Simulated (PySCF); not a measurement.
# C4H6S2Si: NMR shifts, electronic excitations and K edges in gas and solvents, part 2 of 2

PySCF 2.14.0. Atoms count from 0. The steps go on from the part before.

## Step 6: TDDFT and polarisability: wB97X-D/def2-SVPD in benzene

The job: settings as JSON, then the geometry in Å.

```
{"job": {"kind": "uv", "xc": "wB97X-D", "basis": "def2-SVPD", "solvent": "benzene", "nstates": 6, "ntriplets": 0}, "charge": 0, "multiplicity": 1}
Si     2.739814     1.127307    -0.084299
S      1.502563    -0.215372     1.055076
C     -0.012449    -0.254095     0.160143
C     -1.143425    -0.920111     0.572572
C     -2.219750    -0.789650    -0.347631
C     -1.900385    -0.030407    -1.440278
S     -0.275469     0.528266    -1.361302
H      2.140374     2.490992    -0.162126
H      2.982653     0.611825    -1.463102
H      4.005983     1.147088     0.699564
H     -1.193401    -1.480629     1.506771
H     -3.201321    -1.243311    -0.202047
H     -2.525284     0.234947    -2.291771
```

Method: TDDFT wB97X-D/def2-SVPD, vertical, IEF-PCM benzene (non-equilibrium linear response), core orbitals frozen in the response.

Standard output:

```text
coarse grid: 12936 points
cycle   1  E = -1241.2298716736  dE =  1.144e+00  |g| = 3.323e-01  |ddm| = 6.138e+00
cycle   2  E = -1241.2460133216  dE = -1.614e-02  |g| = 3.007e-01  |ddm| = 1.726e+00
cycle   3  E = -1241.2680403656  dE = -2.203e-02  |g| = 5.775e-02  |ddm| = 9.185e-01
cycle   4  E = -1241.2689996900  dE = -9.593e-04  |g| = 2.438e-02  |ddm| = 1.846e-01
cycle   5  E = -1241.2691736638  dE = -1.740e-04  |g| = 6.918e-03  |ddm| = 7.972e-02
cycle   6  E = -1241.2691881210  dE = -1.446e-05  |g| = 2.179e-03  |ddm| = 2.084e-02
cycle   7  E = -1241.2691898375  dE = -1.716e-06  |g| = 5.877e-04  |ddm| = 7.601e-03
final grid: 112488 points
cycle   8  E = -1241.4062732248  dE = -8.206e-05  |g| = 4.738e-03  |ddm| = 1.689e-01
cycle   9  E = -1241.4062762174  dE = -2.993e-06  |g| = 3.260e-03  |ddm| = 2.208e-02
cycle  10  E = -1241.4062788487  dE = -2.631e-06  |g| = 6.719e-04  |ddm| = 9.479e-03
cycle  11  E = -1241.4062789867  dE = -1.380e-07  |g| = 2.348e-04  |ddm| = 2.361e-03
cycle  12  E = -1241.4062790056  dE = -1.891e-08  |g| = 9.226e-05  |ddm| = 8.872e-04
cycle  13  E = -1241.4062790083  dE = -2.699e-09  |g| = 3.127e-05  |ddm| = 3.343e-04
cycle  14  E = -1241.4062790088  dE = -4.625e-10  |g| = 7.942e-06  |ddm| = 1.038e-04
converged SCF energy = -1241.4062790088

Static polarisability (au): isotropic 131.243, principal 87.496 132.123 174.109

Singlet excitations
state   eV       nm        f      main configurations
  1   4.8676    254.7   0.03607   H->L+1 0.66, H->L 0.22
  2   4.9585    250.0   0.25628   H->L 0.74, H->L+1 0.21
  3   5.7071    217.2   0.00160   H->L+2 0.56, H->L+3 0.19
  4   5.8192    213.1   0.08458   H-1->L 0.78, H->L+6 0.12
  5   5.9769    207.4   0.01026   H->L+3 0.39, H->L+2 0.20, H-1->L+1 0.18
  6   6.0613    204.6   0.00539   H-1->L+1 0.56, H->L+3 0.13, H-1->L+4 0.08
```

Run time: 41 s. Hardware: 1 thread, shared host.

This run: HOMO -7.98 eV, LUMO 1.01 eV; lowest singlet 4.87 eV.

## Step 7: Ultraviolet spectrum: wB97X-D/def2-SVPD in chloroform

Settings changed since step 6:

```diff
@@ -1,2 +1,2 @@
-{"job": {"kind": "uv", "xc": "wB97X-D", "basis": "def2-SVPD", "solvent": "benzene", "nstates": 6, "ntriplets": 0}, "charge": 0, "multiplicity": 1}
+{"job": {"kind": "uv", "xc": "wB97X-D", "basis": "def2-SVPD", "solvent": "chloroform", "nstates": 6, "ntriplets": 0}, "charge": 0, "multiplicity": 1}
 Si     2.739814     1.127307    -0.084299
```

Method: TDDFT wB97X-D/def2-SVPD, vertical, IEF-PCM chloroform (non-equilibrium linear response), core orbitals frozen in the response.

Standard output:

```text
coarse grid: 12936 points
cycle   1  E = -1241.2314541040  dE =  1.142e+00  |g| = 3.311e-01  |ddm| = 6.140e+00
cycle   2  E = -1241.2481369850  dE = -1.668e-02  |g| = 2.967e-01  |ddm| = 1.686e+00
cycle   3  E = -1241.2695441278  dE = -2.141e-02  |g| = 5.578e-02  |ddm| = 9.138e-01
cycle   4  E = -1241.2704587082  dE = -9.146e-04  |g| = 2.351e-02  |ddm| = 1.793e-01
cycle   5  E = -1241.2706223327  dE = -1.636e-04  |g| = 6.453e-03  |ddm| = 7.853e-02
cycle   6  E = -1241.2706351743  dE = -1.284e-05  |g| = 2.035e-03  |ddm| = 1.968e-02
cycle   7  E = -1241.2706367745  dE = -1.600e-06  |g| = 5.699e-04  |ddm| = 7.679e-03
final grid: 112488 points
cycle   8  E = -1241.4077053808  dE = -8.223e-05  |g| = 4.771e-03  |ddm| = 1.686e-01
cycle   9  E = -1241.4077085408  dE = -3.160e-06  |g| = 3.246e-03  |ddm| = 2.198e-02
cycle  10  E = -1241.4077111432  dE = -2.602e-06  |g| = 6.291e-04  |ddm| = 9.152e-03
cycle  11  E = -1241.4077112684  dE = -1.253e-07  |g| = 2.211e-04  |ddm| = 2.240e-03
cycle  12  E = -1241.4077112860  dE = -1.763e-08  |g| = 8.373e-05  |ddm| = 8.784e-04
cycle  13  E = -1241.4077112883  dE = -2.290e-09  |g| = 3.053e-05  |ddm| = 3.057e-04
cycle  14  E = -1241.4077112888  dE = -4.247e-10  |g| = 7.395e-06  |ddm| = 1.020e-04
converged SCF energy = -1241.4077112888

Static polarisability (au): isotropic 144.424, principal 97.491 147.227 188.554

Singlet excitations
state   eV       nm        f      main configurations
  1   4.8969    253.2   0.04569   H->L+1 0.63, H->L 0.25
  2   4.9769    249.1   0.23884   H->L 0.71, H->L+1 0.24
  3   5.7302    216.4   0.00195   H->L+2 0.56, H->L+3 0.20
  4   5.8293    212.7   0.08286   H-1->L 0.78, H->L+6 0.12
  5   5.9821    207.3   0.01121   H->L+3 0.45, H->L+2 0.23, H-1->L+1 0.11
  6   6.0838    203.8   0.00372   H-1->L+1 0.63, H-1->L+4 0.09, H->L+3 0.08
```

Run time: 41 s. Hardware: 1 thread, shared host.

In short: HOMO -8.00 eV, LUMO 1.00 eV; lowest singlet 4.90 eV.

## Step 8: K-edge absorption: BHandHLYP/def2-SVPD+aug-pcX-1+pcseg-1

Settings changed since step 7:

```diff
@@ -1,2 +1,2 @@
-{"job": {"kind": "uv", "xc": "wB97X-D", "basis": "def2-SVPD", "solvent": "chloroform", "nstates": 6, "ntriplets": 0}, "charge": 0, "multiplicity": 1}
+{"job": {"kind": "xas", "xc": "BHandHLYP", "basis": {"default": "aug-pcX-1", "H": "pcseg-1", "Si": "def2-SVPD", "S": "def2-SVPD"}}, "charge": 0, "multiplicity": 1}
 Si     2.739814     1.127307    -0.084299
```

With the program's defaults for keys left out, this is: core-valence-separated TDA BHandHLYP/aug-pcX-1 H:pcseg-1 Si:def2-SVPD S:def2-SVPD, K edges, non-relativistic, gas phase.

Standard output:

```text
coarse grid: 12936 points
cycle   1  E = -1241.3094428177  dE =  1.179e+00  |g| = 3.342e-01  |ddm| = 6.039e+00
cycle   2  E = -1241.3218133945  dE = -1.237e-02  |g| = 3.138e-01  |ddm| = 1.394e+00
cycle   3  E = -1241.3456991762  dE = -2.389e-02  |g| = 8.111e-02  |ddm| = 6.397e-01
cycle   4  E = -1241.3474486049  dE = -1.749e-03  |g| = 2.890e-02  |ddm| = 2.042e-01
cycle   5  E = -1241.3476873287  dE = -2.387e-04  |g| = 8.632e-03  |ddm| = 6.794e-02
cycle   6  E = -1241.3477075375  dE = -2.021e-05  |g| = 2.907e-03  |ddm| = 2.133e-02
cycle   7  E = -1241.3477099998  dE = -2.462e-06  |g| = 6.480e-04  |ddm| = 5.966e-03
final grid: 112488 points
cycle   8  E = -1241.4447683831  dE = -4.672e-05  |g| = 1.977e-03  |ddm| = 6.313e-02
cycle   9  E = -1241.4447684563  dE = -7.321e-08  |g| = 1.542e-03  |ddm| = 7.547e-03
cycle  10  E = -1241.4447690435  dE = -5.872e-07  |g| = 3.873e-04  |ddm| = 3.356e-03
cycle  11  E = -1241.4447690851  dE = -4.162e-08  |g| = 9.833e-05  |ddm| = 9.742e-04
cycle  12  E = -1241.4447690881  dE = -2.967e-09  |g| = 3.260e-05  |ddm| = 2.719e-04
cycle  13  E = -1241.4447690884  dE = -3.149e-10  |g| = 1.119e-05  |ddm| = 6.691e-05
converged SCF energy = -1241.4447690884

C K edge
   eV          f      from atoms
  283.387   0.03681   C4
  283.460   0.06322   C3
  283.523   0.06592   C5
  284.229   0.06233   C2
  285.671   0.03553   C5
  285.896   0.01024   C3
  286.012   0.00957   C4
  286.017   0.01354   C3
  286.052   0.02016   C4
  286.220   0.02242   C2
  286.368   0.00127   C3
  286.492   0.05888   C2
  286.553   0.00783   C4
  286.571   0.01644   C5
  287.114   0.00112   C3
  287.304   0.00206   C3
  287.373   0.00432   C5
  287.404   0.00216   C4
  287.442   0.00078   C4
  287.511   0.00127   C3
```

Wall time 28 s (1 thread, shared host).

## Step 9: Comparing the runs: NMR shifts

Shifts (ppm) of some atoms, chosen among heavy atoms and hydrogens apart, with basis size and wall time:

```tsv
run	C4	C3	C5	H11	H12	S6	S1	functions	time
PBE0/pcSseg-1 in benzene	133.7	132.3	131.6	7.18	7.05	228	-108	170	29 s
PBE0/pcSseg-1 in chloroform	134.3	132.9	132.5	7.25	7.16	228	-110	170	27 s
```

The continuum's effect on the ground state:

```tsv
solvent	ε	polarisation energy (Eh)	μ (D)
benzene	2.27	-0.0025	1.09
chloroform	4.71	-0.0043	1.19
```

## Step 10: Comparing the runs: electronic excitations

Excitations and ground-state properties, with basis size and wall time:

```tsv
run	lowest singlet (eV)	brightest (eV)	f	gap (eV)	α (Å³)	μ (D)	functions	time
wB97X-D/def2-SVPD	4.83	5.03	0.206	8.97	16.65	0.93	206	46 s
wB97X-D/def2-SVPD in benzene	4.87	4.96	0.256	8.99	19.45	1.10	206	41 s
wB97X-D/def2-SVPD in chloroform	4.90	4.98	0.239	9.00	21.40	1.21	206	41 s
```

The continuum's effect on the ground state:

```tsv
solvent	ε	polarisation energy (Eh)	μ (D)
benzene	2.27	-0.0024	1.10
chloroform	4.71	-0.0041	1.21
```

## Step 11: Results

What follows sums up all 2 parts.

| quantity | value |
| --- | --- |
| point group | C1 |
| rotational constants (main isotopes) | 3.42, 1.03, 0.80 GHz |
| ¹³C shifts against TMS (PBE0/pcSseg-1, benzene) | 143.0, 133.7, 132.3, 131.6 ppm |
| ¹H shifts against TMS (PBE0/pcSseg-1, benzene, means over atoms taken as alike) | 7.18, 7.12, 7.05, 4.87 ppm |
| ²⁹Si shifts against TMS (PBE0/pcSseg-1, benzene) | -53.9 ppm |
| ³³S shifts against CS2 (PBE0/pcSseg-1, benzene) | 228, -108 ppm |
| lowest singlet (wB97X-D/def2-SVPD) | 4.83 eV (256 nm), f = 0.007 |
| brightest single state of those computed | state 2, 5.03 eV, f = 0.206 |
| C K edge | first line 283.39 eV, strongest 283.52 eV (f = 0.066) |
| range of the shift of S1 | -110 to -108 ppm |
| range of the lowest singlet | 4.83 to 4.90 eV |

The optimisation took 5 steps and gained 0.099 eV; among the close pairs (by a distance rule), Si0–H9 changed most, from 1.452 to 1.489 Å. At PBE0/pcSseg-1: Shielding is most anisotropic at S1 (span 510 ppm, paramagnetic term -454 ppm). NICS(1)zz of -25 ppm above the planar ring from C2 marks a diatropic (aromatic) ring current. The lowest singlet, at 4.83 eV, is HOMO→LUMO+1 0.76, HOMO→LUMO 0.11 and is weak; of the 6 states computed, the strongest absorption comes from state 2 at 5.03 eV. At the C edge the strongest single line lifts a 1s electron of C5 into several orbitals, led by LUMO (weight 0.69), 0.1 eV above the first line. Absolute edge energies from this method are off by several eV; spacings are better. Across the 2 runs the shift of S1 moves most, between -110 (PBE0/pcSseg-1 in chloroform) and -108 ppm (PBE0/pcSseg-1 in benzene). The continuum holds electrostatics alone: no hydrogen bonds to the solvent, and the gas-phase geometry is kept. The lowest singlet runs from 4.83 eV (wB97X-D/def2-SVPD) to 4.90 eV (wB97X-D/def2-SVPD in chloroform), while the orbital gap spans 8.97 to 9.00 eV. The lowest state need not be the same one in every run.
